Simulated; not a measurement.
# RbAl6: from a guess to a relaxed structure

Aim: relax a trial structure of RbAl6 and see where it ends.

Method: DFT PBE, scalar-relativistic, plane waves, PAW.

### 1 Starting point

The structure is tetragonal, space group P4/mmm (No. 123). The conventional cell has a = 5.673 Å, b = 5.673 Å, c = 5.198 Å, α = 90.00°, β = 90.00°, γ = 90.00°. Rb (site symmetry 4/mmm) is surrounded by 12 Al at 2.84 to 3.19 Å. Al (site symmetry m2m) has 2 Al at 2.61 Å as nearest neighbours. Around Al (site symmetry mmm) lie 2 Rb at 2.84 Å.

Structure file:

```cif
data_structure
_symmetry_space_group_name_H-M 'P 1'
_symmetry_Int_Tables_number 1
_cell_length_a 5.6727
_cell_length_b 5.6727
_cell_length_c 5.1984
_cell_angle_alpha 90.000
_cell_angle_beta 90.000
_cell_angle_gamma 90.000
_cell_volume 167.28
loop_
_atom_site_label
_atom_site_type_symbol
_atom_site_fract_x
_atom_site_fract_y
_atom_site_fract_z
_atom_site_occupancy
Rb1 Rb 0.00000 0.00000 0.00000 1
Al1 Al 0.23014 0.23014 0.50000 1
Al2 Al 0.76986 0.76986 0.50000 1
Al3 Al 0.76986 0.23014 0.50000 1
Al4 Al 0.23014 0.76986 0.50000 1
Al5 Al 0.00000 0.50000 0.00000 1
Al6 Al 0.50000 0.00000 0.00000 1
```

Recipe of the guess: random cell by space group and Wyckoff sites (P4/mmm, No. 123). Its size is a rough estimate.

### 2 The guess as it stands, on a coarse mesh

Input file input.yaml:

```yaml
crystal:
  lattice:
    - [5.67271039, 0.0, 0.0]
    - [0.0, 5.67271039, 0.0]
    - [0.0, 0.0, 5.19841304]
  atoms:
    - { symbol: Rb, position: [0.0, 0.0, 0.0] }
    - { symbol: Al, position: [0.23014461, 0.23014461, 0.5] }
    - { symbol: Al, position: [0.76985539, 0.76985539, 0.5] }
    - { symbol: Al, position: [0.76985539, 0.23014461, 0.5] }
    - { symbol: Al, position: [0.23014461, 0.76985539, 0.5] }
    - { symbol: Al, position: [0.0, 0.5, 0.0] }
    - { symbol: Al, position: [0.5, 0.0, 0.0] }
basis:
  ecutwfc: 420
kpoints:
  mp_grid: { grid: [4, 4, 4] }
hamiltonian:
  xc: pbe
scf:
  occupations: { method: gaussian, width: 0.1 }
  lower_state_search: "off"
output:
  forces: true
  stress: true
  eigenvalues: true
```

Command:

```sh
$ dft run input.yaml --threads 1 --pin off --max-ram 2560MiB --backend cpu --events-out ev --progress --plain --runs-dir out
```

Output, shortened:

```text
Warning: RAYON_NUM_THREADS=1 ignored (pool sized by the plan → 1); use --threads N
[...]
Pseudopotentials: kind: paw
Pseudopotential: Rb, paw, valence charge 9, recommended cutoff 420 eV (normal), Rb.paw
Pseudopotential: Al, paw, valence charge 3, recommended cutoff 420 eV (normal), Al.paw
Functional definition: PBE
[...]
Crystal: 7 atoms, lattice volume = 167.283 Å³
Basis set: ecut = 420 eV, 3261 PW (Γ), exchange–correlation on 80×80×72 points (8 copies of the dense FFT grid, shifted against one another)
Bands: 21, of which v1, the nominal top of the filled ones, is band 14 counted from 1 (13 counted from 0)
Symmetry: 16 space group operations
Space group: P4/mmm (ITA 123), of the structure as read, at distance tolerance 5.5e-5 Å
[...]
  atom   2  Al     1.11105216     1.11105216     0.00000000
  atom   3  Al    -1.11105216    -1.11105216     0.00000000
  atom   4  Al    -1.11105216     1.11105216     0.00000000
  atom   5  Al     1.11105216    -1.11105216     0.00000000
  atom   6  Al     0.00000000     0.00000000     0.00000000
  atom   7  Al     0.00000000     0.00000000     0.00000000
[...]
--- Stress (GPa, compression-positive) ---
        5.972964       0.000000       0.000000
        0.000000       5.972964       0.000000
        0.000000       0.000000      -3.935581
  P = ⅓ Tr σ = 2.6701 GPa (26.701 kbar)
--- Band table (eV; the first three rows and the last of 18) ---
  k-point 0: bands = ["-21.9981", "-6.6767", "-6.6767", "-6.4506", "-3.0770", "0.3507", "1.3593", "1.6492", "1.6492", "3.3186", "3.3531", "5.2089", "5.3167", "5.3167", "5.5305", "5.7213", "5.7213", "5.9867", "7.9914", "8.0380", "8.0380"]
[...]
```

It took 3.4 s on 1 thread of Arm Neoverse V2, shared host; peak memory 0.36 GiB.

The probe gives pressure 2.7 GPa, largest force 1.57 eV/Å, gap on this mesh none (metal). A guess like this is first relaxed loosely on the coarse mesh.

### 3 Coarse relaxation

input.yaml, as its differences from that of step 2:

```diff
@@ -26 +26,6 @@
   eigenvalues: true
+relax:
+  adjacent_minimum: "off"
+  f_tol: 0.04
+  max_steps: 70
+  cell: { stress_tol: 0.4 }
```

Command:

```sh
$ dft run input.yaml --threads 1 --pin off --max-ram 2560MiB --backend cpu --events-out ev --progress --plain --runs-dir out
```

Output:

```text
Warning: RAYON_NUM_THREADS=1 ignored (pool sized by the plan → 1); use --threads N
Engine: dft, aarch64-unknown-linux-gnu
[... 4 set-up lines as earlier in the session ...]
  parameter kappa = 0.804
  parameter beta = 0.06672455060314922
  exchange = pbe_x(kappa = kappa, mu = beta*pi^2/3)
  correlation = pbe_c(beta = beta)
Crystal: 7 atoms, lattice volume = 167.283 Å³
Basis set: ecut = 420 eV, 3261 PW (Γ), exchange–correlation on 80×80×72 points (8 copies of the dense FFT grid, shifted against one another)
Bands: 21, of which v1, the nominal top of the filled ones, is band 14 counted from 1 (13 counted from 0)
[... 2 set-up lines as earlier in the session ...]
k-points: 18 of 64
Non-local potential: Rb, projectors of the file, l = 0: 3, l = 1: 2, l = 2: 2
Non-local potential: Al, projectors of the file, l = 0: 2, l = 1: 2, l = 2: 1
PAW form: soft (Blöchl's): semilocal exchange-correlation on the pseudo side does not see the compensation charge
PAW one-centre angular grid: Rb, 110 points (default); XC on 64 Gauss nodes
PAW one-centre angular grid: Al, 110 points (default); XC on 64 Gauss nodes
Initial density: superposition of atomic densities (neutral atoms: chi_scale 0, normalization atom), corrected by the library's trained network
Initial wavefunctions: pseudopotential atomic-orbital guess
Functional: x = pbe(κ = 0.804, μ = 0.2195149727645171), c = pbe(β = 0.06672455060314922)
SCF iter   1: F=—  HF=-6486.298487 eV  |F-HF|=—  |Δ(HF+E_count)|=         —  Δρ=2.87e-3  dr2=2.17e-2  ethr=1.77e-3  ⟨swp⟩=7.7  Hψ=2343  notcnv=0
preconditioner: auto → Kerker (q_TF=auto, 2.013 Å⁻¹)  [metal: Δε(μ)=0.064 eV  Ē_g=7.285 eV  σ=0.100 eV  W_gap=0.32  n_scr=26 (ndim 8)  ℏωp=14.4 eV  f_vac=0.000  D(μ)=2.72/eV (n_scr^D=18)]
SCF iter   2: F=—  HF=-6486.297591 eV  |F-HF|=—  |Δ(HF+E_count)|=   8.95e-4  Δρ=1.81e-3  dr2=8.58e-3  ethr=8.03e-5  ⟨swp⟩=1.4  Hψ=545  notcnv=0
SCF iter   3: F=—  HF=-6486.296525 eV  |F-HF|=—  |Δ(HF+E_count)|=   1.07e-3  Δρ=2.10e-4  dr2=2.38e-4  ethr=3.18e-5  ⟨swp⟩=2.4  Hψ=520  notcnv=0
SCF iter   4: F=—  HF=-6486.296545 eV  |F-HF|=—  |Δ(HF+E_count)|=   2.00e-5  Δρ=1.10e-4  dr2=6.79e-5  ethr=8.81e-7  ⟨swp⟩=2.1  Hψ=458  notcnv=0
SCF iter   5: F=—  HF=-6486.296617 eV  |F-HF|=—  |Δ(HF+E_count)|=   7.19e-5  Δρ=3.03e-5  dr2=4.34e-6  ethr=2.52e-7  ⟨swp⟩=2.0  Hψ=477  notcnv=0
SCF iter   6: F=—  HF=-6486.296619 eV  |F-HF|=—  |Δ(HF+E_count)|=   2.38e-6  Δρ=1.06e-5  dr2=5.53e-7  ethr=1.61e-8  ⟨swp⟩=2.0  Hψ=476  notcnv=0
SCF iter   7: F=-6486.296620 eV  HF=-6486.296620 eV  |F-HF|=1.12e-8  |Δ(HF+E_count)|=   2.28e-7  Δρ=3.34e-6  dr2=4.98e-8  ethr=3.70e-10  ⟨swp⟩=9.8  Hψ=2028  notcnv=0
SCF 1 converged in 7 iterations: F = -6486.296620 eV  dr2 = 4.98e-8
relax step   1: F+E_penalty+E_count = -6486.29661954 eV  Δ(F+E_penalty+E_count) = +0.000e0 eV  max|allowed force component| = 1.111e0 eV/Å  Δτ_max = 0.0000 Å  P = +2.670 GPa  Ω = 167.283 Å³  (7 SCF iters, dr2 threshold 1.00e-7 eV, accepted)
Crystal: 7 atoms, lattice volume = 165.962 Å³
Basis set: ecut = 420 eV, 3245 PW (Γ), exchange–correlation on 80×80×72 points (8 copies of the dense FFT grid, shifted against one another)
Initial density: handed on by an earlier stage of this run
Initial wavefunctions: those handed on with the density
iter 1 solved again at ethr=4.77e-4 eV; its pass at ethr=3.10e-3 eV (dr2=1.29e-1 eV) is discarded
SCF iter   1: F=—  HF=-6487.354332 eV  |F-HF|=—  |Δ(HF+E_count)|=         —  Δρ=5.14e-3  dr2=1.29e-1  ethr=4.77e-4  ⟨swp⟩=1.1  Hψ=2817  notcnv=0
preconditioner: auto → Kerker (q_TF=auto, 2.016 Å⁻¹)  [metal: Δε(μ)=0.051 eV  Ē_g=7.278 eV  σ=0.100 eV  W_gap=0.28  n_scr=26 (ndim 8)  ℏωp=14.4 eV  f_vac=0.000  D(μ)=2.75/eV (n_scr^D=18)]
SCF iter   2: F=—  HF=-6487.332994 eV  |F-HF|=—  |Δ(HF+E_count)|=   2.13e-2  Δρ=3.03e-3  dr2=4.27e-2  ethr=4.77e-4  ⟨swp⟩=1.0  Hψ=378  notcnv=0
SCF iter   3: F=—  HF=-6487.322878 eV  |F-HF|=—  |Δ(HF+E_count)|=   1.01e-2  Δρ=3.63e-4  dr2=3.52e-4  ethr=1.58e-4  ⟨swp⟩=2.2  Hψ=488  notcnv=0
SCF iter   4: F=—  HF=-6487.323146 eV  |F-HF|=—  |Δ(HF+E_count)|=   2.68e-4  Δρ=7.80e-5  dr2=1.89e-5  ethr=1.30e-6  ⟨swp⟩=2.2  Hψ=535  notcnv=0
SCF iter   5: F=—  HF=-6487.323144 eV  |F-HF|=—  |Δ(HF+E_count)|=   1.54e-6  Δρ=1.80e-5  dr2=2.00e-6  ethr=7.02e-8  ⟨swp⟩=2.5  Hψ=524  notcnv=0
SCF iter   6: F=-6487.323144 eV  HF=-6487.323144 eV  |F-HF|=6.06e-8  |Δ(HF+E_count)|=   1.58e-7  Δρ=7.62e-6  dr2=3.75e-7  ethr=2.59e-9  ⟨swp⟩=7.3  Hψ=1923  notcnv=0
the search or the solves at the SCF's close seem to have found levels that the self-consistency loop had missed (the run counts 1). By its estimate they hold under 1e-12 electrons; where the run keeps them, the occupations were computed again with them
SCF 2 converged in 6 iterations: F = -6487.323144 eV  dr2 = 3.75e-7
relax step   2: F+E_penalty+E_count = -6487.32314429 eV  Δ(F+E_penalty+E_count) = -1.027e0 eV  max|allowed force component| = 3.843e-1 eV/Å  Δτ_max = 0.1523 Å  P = +0.347 GPa  Ω = 165.962 Å³  energy of the carried Pulay correction = +2.421e-4 eV  (6 SCF iters, dr2 threshold 7.00e-7 eV, accepted)
Crystal: 7 atoms, lattice volume = 161.989 Å³
Basis set: ecut = 420 eV, 3147 PW (Γ), exchange–correlation on 80×80×72 points (8 copies of the dense FFT grid, shifted against one another)
iter 1 solved again at ethr=1.01e-4 eV; its pass at ethr=3.10e-3 eV (dr2=2.74e-2 eV) is discarded
SCF iter   1: F=—  HF=-6487.698781 eV  |F-HF|=—  |Δ(HF+E_count)|=         —  Δρ=2.58e-3  dr2=2.71e-2  ethr=1.01e-4  ⟨swp⟩=2.1  Hψ=2757  notcnv=0
preconditioner: auto → Kerker (q_TF=auto, 2.024 Å⁻¹)  [metal: Δε(μ)=0.062 eV  Ē_g=7.325 eV  σ=0.100 eV  W_gap=0.31  n_scr=26 (ndim 8)  ℏωp=14.6 eV  f_vac=0.000  D(μ)=3.78/eV (n_scr^D=26)]
SCF iter   2: F=—  HF=-6487.694838 eV  |F-HF|=—  |Δ(HF+E_count)|=   3.94e-3  Δρ=1.59e-3  dr2=9.58e-3  ethr=1.00e-4  ⟨swp⟩=1.0  Hψ=378  notcnv=0
SCF iter   3: F=—  HF=-6487.692841 eV  |F-HF|=—  |Δ(HF+E_count)|=   2.00e-3  Δρ=2.11e-4  dr2=1.18e-4  ethr=3.55e-5  ⟨swp⟩=2.3  Hψ=495  notcnv=0
SCF iter   4: F=—  HF=-6487.692828 eV  |F-HF|=—  |Δ(HF+E_count)|=   1.26e-5  Δρ=4.63e-5  dr2=1.06e-5  ethr=4.36e-7  ⟨swp⟩=2.5  Hψ=554  notcnv=0
SCF iter   5: F=—  HF=-6487.692833 eV  |F-HF|=—  |Δ(HF+E_count)|=   4.44e-6  Δρ=1.87e-5  dr2=1.94e-6  ethr=3.92e-8  ⟨swp⟩=2.2  Hψ=498  notcnv=0
SCF iter   6: F=-6487.692834 eV  HF=-6487.692834 eV  |F-HF|=4.77e-8  |Δ(HF+E_count)|=   1.33e-6  Δρ=5.46e-6  dr2=1.10e-7  ethr=2.59e-9  ⟨swp⟩=7.0  Hψ=1740  notcnv=0
the search or the solves at the SCF's close seem to have found levels that the self-consistency loop had missed (the run counts 1). By its estimate they hold under 1e-12 electrons; where the run keeps them, the occupations were computed again with them
SCF 3 converged in 6 iterations: F = -6487.692834 eV  dr2 = 1.10e-7
relax step   3: F+E_penalty+E_count = -6487.69283424 eV  Δ(F+E_penalty+E_count) = -3.697e-1 eV  max|allowed force component| = 3.086e-1 eV/Å  Δτ_max = 0.0750 Å  P = +0.655 GPa  Ω = 161.989 Å³  energy of the carried Pulay correction = +9.817e-4 eV  (6 SCF iters, dr2 threshold 7.00e-7 eV, accepted)
[... from here on, the SCF cycles and remarks between the steps are left out ...]
relax step   4: F+E_penalty+E_count = -6488.00619067 eV  Δ(F+E_penalty+E_count) = -3.134e-1 eV  max|allowed force component| = 5.213e-2 eV/Å  Δτ_max = 0.1184 Å  P = +1.111 GPa  Ω = 158.947 Å³  energy of the carried Pulay correction = +1.560e-3 eV  (5 SCF iters, dr2 threshold 7.00e-7 eV, accepted)
relax step   5: F+E_penalty+E_count = -6488.30974710 eV  Δ(F+E_penalty+E_count) = -3.036e-1 eV  max|allowed force component| = 1.767e-1 eV/Å  Δτ_max = 0.0687 Å  P = +0.921 GPa  Ω = 159.095 Å³  energy of the carried Pulay correction = +1.532e-3 eV  (5 SCF iters, dr2 threshold 7.00e-7 eV, accepted)
relax step   6: F+E_penalty+E_count = -6488.74440675 eV  Δ(F+E_penalty+E_count) = -4.347e-1 eV  max|allowed force component| = 1.896e-2 eV/Å  Δτ_max = 0.0849 Å  P = +1.400 GPa  Ω = 157.647 Å³  energy of the carried Pulay correction = +1.811e-3 eV  (6 SCF iters, dr2 threshold 7.00e-7 eV, accepted)
relax step   7: F+E_penalty+E_count = -6489.35445864 eV  Δ(F+E_penalty+E_count) = -6.101e-1 eV  max|allowed force component| = 4.072e-2 eV/Å  Δτ_max = 0.0427 Å  P = +0.821 GPa  Ω = 155.370 Å³  energy of the carried Pulay correction = +2.255e-3 eV  (5 SCF iters, dr2 threshold 7.00e-7 eV, accepted)
relax step   8: F+E_penalty+E_count = -6489.70401884 eV  Δ(F+E_penalty+E_count) = -3.496e-1 eV  max|allowed force component| = 1.927e-1 eV/Å  Δτ_max = 0.0413 Å  P = +1.039 GPa  Ω = 150.727 Å³  energy of the carried Pulay correction = +3.179e-3 eV  (5 SCF iters, dr2 threshold 7.00e-7 eV, accepted)
relax step   9: F+E_penalty+E_count = -6489.79128865 eV  Δ(F+E_penalty+E_count) = -8.727e-2 eV  max|allowed force component| = 3.055e-1 eV/Å  Δτ_max = 0.0323 Å  P = +0.601 GPa  Ω = 146.598 Å³  energy of the carried Pulay correction = +4.024e-3 eV  (5 SCF iters, dr2 threshold 7.00e-7 eV, accepted)
relax step  10: F+E_penalty+E_count = -6489.90885689 eV  Δ(F+E_penalty+E_count) = -1.176e-1 eV  max|allowed force component| = 1.909e-2 eV/Å  Δτ_max = 0.0652 Å  P = +0.567 GPa  Ω = 145.070 Å³  energy of the carried Pulay correction = +4.343e-3 eV  (6 SCF iters, dr2 threshold 7.00e-7 eV, accepted)
relax step  11: F+E_penalty+E_count = -6490.26422995 eV  Δ(F+E_penalty+E_count) = -3.554e-1 eV  max|allowed force component| = 3.095e-1 eV/Å  Δτ_max = 0.0543 Å  P = +2.775 GPa  Ω = 139.716 Å³  energy of the carried Pulay correction = +5.484e-3 eV  (6 SCF iters, dr2 threshold 7.00e-7 eV, accepted)
relax step  12: F+E_penalty+E_count = -6489.46888832 eV  Δ(F+E_penalty+E_count) = +7.953e-1 eV  max|allowed force component| = 1.325e-1 eV/Å  Δτ_max = 0.0182 Å  P = +7.941 GPa  Ω = 136.930 Å³  energy of the carried Pulay correction = +6.094e-3 eV  (6 SCF iters, dr2 threshold 7.00e-7 eV, rejected (line search))
relax step  13: F+E_penalty+E_count = -6490.38807417 eV  Δ(F+E_penalty+E_count) = -1.238e-1 eV  max|allowed force component| = 1.023e-1 eV/Å  Δτ_max = 0.0196 Å  P = +0.564 GPa  Ω = 145.258 Å³  energy of the carried Pulay correction = +4.303e-3 eV  (8 SCF iters, accepted)
relax step  14: F+E_penalty+E_count = -6490.41427586 eV  Δ(F+E_penalty+E_count) = -2.620e-2 eV  max|allowed force component| = 1.618e-2 eV/Å  Δτ_max = 0.0069 Å  P = -0.147 GPa  Ω = 147.921 Å³  energy of the carried Pulay correction = +3.751e-3 eV  (5 SCF iters, dr2 threshold 7.00e-7 eV, accepted)
relax step  15: F+E_penalty+E_count = -6490.61123222 eV  Δ(F+E_penalty+E_count) = -1.970e-1 eV  max|allowed force component| = 1.232e-2 eV/Å  Δτ_max = 0.0000 Å  P = +0.529 GPa  Ω = 147.921 Å³  stress off target by 9.46e-1 GPa  SCF on the basis re-selected at this cell (its energy is not comparable with the rows above)  (6 SCF iters)
relax step  16: F+E_penalty+E_count = -6490.61756669 eV  Δ(F+E_penalty+E_count) = -6.334e-3 eV  max|allowed force component| = 4.705e-3 eV/Å  Δτ_max = 0.0066 Å  P = +0.088 GPa  Ω = 149.821 Å³  energy of the carried Pulay correction = -4.233e-4 eV  (5 SCF iters, dr2 threshold 7.00e-7 eV, accepted)
iter 1 solved again at ethr=2.23e-7 eV; its pass at ethr=3.10e-3 eV (dr2=6.03e-5 eV) is discarded
SCF iter   1: F=—  HF=-6490.618029 eV  |F-HF|=—  |Δ(HF+E_count)|=         —  Δρ=1.29e-5  dr2=1.23e-7  ethr=2.23e-7  ⟨swp⟩=3.5  Hψ=3565  notcnv=0
preconditioner: auto → Kerker (q_TF=auto, 2.050 Å⁻¹)  [metal: Δε(μ)=0.060 eV  Ē_g=8.066 eV  σ=0.100 eV  W_gap=0.33  n_scr=20 (ndim 8)  ℏωp=15.2 eV  f_vac=0.000  D(μ)=4.24/eV (n_scr^D=20)]
SCF iter   2: F=—  HF=-6490.618053 eV  |F-HF|=—  |Δ(HF+E_count)|=   2.42e-5  Δρ=6.53e-6  dr2=7.16e-8  ethr=4.57e-10  ⟨swp⟩=2.4  Hψ=690  notcnv=0
SCF iter   3: F=—  HF=-6490.618053 eV  |F-HF|=—  |Δ(HF+E_count)|=   9.20e-8  Δρ=2.63e-6  dr2=2.56e-8  ethr=2.65e-10  ⟨swp⟩=1.8  Hψ=453  notcnv=0
SCF iter   4: F=-6490.618053 eV  HF=-6490.618053 eV  |F-HF|=4.84e-10  |Δ(HF+E_count)|=   2.65e-9  Δρ=7.81e-7  dr2=1.20e-9  ethr=1.66e-11  ⟨swp⟩=4.4  Hψ=1855  notcnv=0
SCF 17 converged in 4 iterations: F = -6490.618053 eV  dr2 = 1.20e-9
relax step  17: F+E_penalty+E_count = -6490.61805334 eV  Δ(F+E_penalty+E_count) = -4.866e-4 eV  max|allowed force component| = 4.765e-3 eV/Å  Δτ_max = 0.0000 Å  P = +0.093 GPa  Ω = 149.821 Å³  stress off target by 3.26e-1 GPa  SCF on the basis re-selected at this cell (its energy is not comparable with the rows above)  (4 SCF iters)
basis re-selected at this cell: Δ(F+E_penalty+E_count) = -4.866e-4 eV, ΔP = +0.005 GPa vs the last step (what re-selecting the basis moved, of the pressure what is left beyond the Pulay correction that the steps carried, after the strain that the cell walked since its last selection, with what the two solves' SCF thresholds leave and, on support functions, any second-order correction that the steps lacked; it is no measure of the basis error at this ecutwfc). This SCF's stress stands 3.26e-1 GPa from its target on what of the cell is left free (relax.cell.stress_tol is 4.00e-1 GPa) and its largest allowed force component is 4.77e-3 eV/Å (relax.f_tol is 4.00e-2 eV/Å): within both
SCF converged after 4 iterations
Free energy (F): -6490.618053 eV
Harris-Foulkes:  -6490.618053 eV  (|F-HF|=4.84e-10)
Internal energy: -6490.596837 eV  (E = F + TS)
E sigma→0 (E₀):  -6490.607445 eV
Entropy (-TS):   -0.021217 eV (-3.031 meV/atom)
Fermi energy:    6.723479 eV
--- Per-component energies (eV) ---
  E_band       = -24.058364
  E_kinetic    = 321.845139
  E_local      = -601.199718  (includes V_loc(G=0)·N_el)
  E_nonlocal   = 237.088146
  E_hartree    = 191.185691
  E_xc         = -365.079190
  E_vxc        = -305.543168  (∫ρ·V_xc dr)
  E_paw        = -5421.641024  (= ΣΔE_a)
  E_vpaw       = -58.620723  (= ΣTr[D̂ρ^β])
  E_aug_tail   = -0.000012  (compensation charges beyond the density's cutoff)
  E_ewald      = -852.795868
  E_smearing   = -0.021217  (= −TS)
  E_closure    = -0.000000  (closes the sum)
  Σ components = -6490.618053   (vs F -6490.618053, Δ=0.00e0)
--- Forces (eV/Å), atoms counted from 1 ---
  atom   1  Rb     0.00000000     0.00000000     0.00000000
  atom   2  Al    -0.00476504    -0.00476504     0.00000000
  atom   3  Al     0.00476504     0.00476504     0.00000000
  atom   4  Al     0.00476504    -0.00476504     0.00000000
  atom   5  Al    -0.00476504     0.00476504     0.00000000
  atom   6  Al     0.00000000     0.00000000     0.00000000
  atom   7  Al     0.00000000     0.00000000     0.00000000
  max |Σ_I F_I| component: 2.08e-17 eV/Å
--- Stress (GPa, compression-positive) ---
       -0.023444       0.000000       0.000000
        0.000000      -0.023444       0.000000
        0.000000       0.000000       0.326233
  P = ⅓ Tr σ = 0.0931 GPa (0.931 kbar)
--- Band table (eV; the first three rows and the last of 18) ---
  k-point 0: bands = ["-21.9661", "-6.0798", "-6.0798", "-3.3623", "-2.9462", "-0.8637", "-0.2891", "-0.2891", "1.5308", "2.0638", "3.8488", "3.8488", "5.7577", "7.6580", "7.9942", "7.9942", "9.5231", "9.7395", "10.0567", "10.0855", "10.0855"]
  k-point 1: bands = ["-21.5179", "-6.0842", "-5.6240", "-5.6240", "-1.7290", "0.3264", "0.8673", "0.8673", "2.7012", "3.2496", "4.8574", "4.8574", "6.6919", "7.9232", "8.7675", "8.8898", "8.8898", "9.4756", "9.6821", "9.6821", "10.6572"]
  k-point 2: bands = ["-20.9965", "-8.1794", "-5.0979", "-5.0979", "1.6286", "2.0349", "3.4576", "4.2261", "4.2261", "4.2746", "4.2746", "4.2970", "5.4924", "6.1721", "6.9586", "6.9586", "7.0282", "7.4170", "8.4635", "8.4635", "9.9683"]
  k-point 17: bands = ["-20.9965", "-8.1789", "-5.1007", "-5.1007", "2.5266", "2.5459", "2.5459", "2.9430", "3.1321", "3.1321", "5.1705", "5.9154", "6.8359", "7.5767", "7.6817", "7.6817", "7.8573", "7.8573", "8.0500", "8.0500", "8.2432"]
--- Relaxed structure (15 steps of the walk, 14 accepted, 2 SCFs on fresh bases) ---
  F+E_penalty+E_count = -6490.61805334 eV   max|allowed force component| = 4.765e-3 eV/Å   (the final SCF, on the basis selected at the relaxed cell)
  cell:  # Å, volume = 149.8213 Å³
    - [7.372724355623045, -3.965613863517662e-34, 0.0]
    - [0.0, 7.372724355623045, 0.0]
    - [0.0, 0.0, 2.756244260775358]
  atoms:
    - { symbol: Rb, position: [-8.300327048918686e-19, -1.0484623640739388e-18, 0.0] }
    - { symbol: Al, position: [0.31123267919624314, 0.31123267919624314, 0.4999999999999999] }
    - { symbol: Al, position: [0.6887673208037569, 0.6887673208037569, 0.4999999999999999] }
    - { symbol: Al, position: [0.6887673208037569, 0.31123267919624314, 0.4999999999999999] }
    - { symbol: Al, position: [0.31123267919624314, 0.6887673208037569, 0.4999999999999999] }
    - { symbol: Al, position: [-8.300327048918692e-19, 0.5, 0.0] }
    - { symbol: Al, position: [0.5, -1.0484623640739388e-18, 0.0] }
```

Wall time 61 s (1 thread of Arm Neoverse V2, shared host); peak memory 0.39 GiB.

Step by step:

| step | energy from step 1 (eV/cell) | largest force component (eV/Å) | pressure (GPa) | volume (Å³) |
| --- | --- | --- | --- | --- |
| 1 | 0.0000 | 1.1111 | 2.67 | 167.28 |
| 2 | -1.0265 | 0.3843 | 0.35 | 165.96 |
| 3 | -1.3962 | 0.3086 | 0.65 | 161.99 |
| 4 | -1.7096 | 0.0521 | 1.11 | 158.95 |
| 5 | -2.0131 | 0.1767 | 0.92 | 159.09 |
| 6 | -2.4478 | 0.0190 | 1.40 | 157.65 |
| 7 | -3.0578 | 0.0407 | 0.82 | 155.37 |
| 8 | -3.4074 | 0.1927 | 1.04 | 150.73 |
| 9 | -3.4947 | 0.3055 | 0.60 | 146.60 |
| 10 | -3.6122 | 0.0191 | 0.57 | 145.07 |
| 11 | -3.9676 | 0.3095 | 2.78 | 139.72 |
| 12 | -3.1723 | 0.1325 | 7.94 | 136.93 |
| 13 | -4.0915 | 0.1023 | 0.56 | 145.26 |
| 14 | -4.1177 | 0.0162 | -0.15 | 147.92 |
| 15 | -4.3146 | 0.0123 | 0.53 | 147.92 |
| 16 | -4.3209 | 0.0047 | 0.09 | 149.82 |
| 17 | -4.3214 | 0.0048 | 0.09 | 149.82 |

Step 1 is the start. Steps 15, 17 each repeat the geometry before them on a plane-wave basis chosen anew, so the energy can jump there without any move. Step 12 was tried and not accepted.

|  | before | after | change |
| --- | --- | --- | --- |
| a (Å) | 5.673 | 7.373 | +30.0 % |
| b (Å) | 5.673 | 7.373 | +30.0 % |
| c (Å) | 5.198 | 2.756 | -47.0 % |
| volume (Å³/atom) | 23.90 | 21.40 | -10.4 % |
| shortest distance (Å) | 2.611 | 2.756 | +5.6 % |
| space group (0.01 Å) | P4/mmm | P4/mmm | same |

The run keeps the 16 symmetry operations of the start, so it could not have lowered the symmetry.

(Continued in part 2 of 2.)
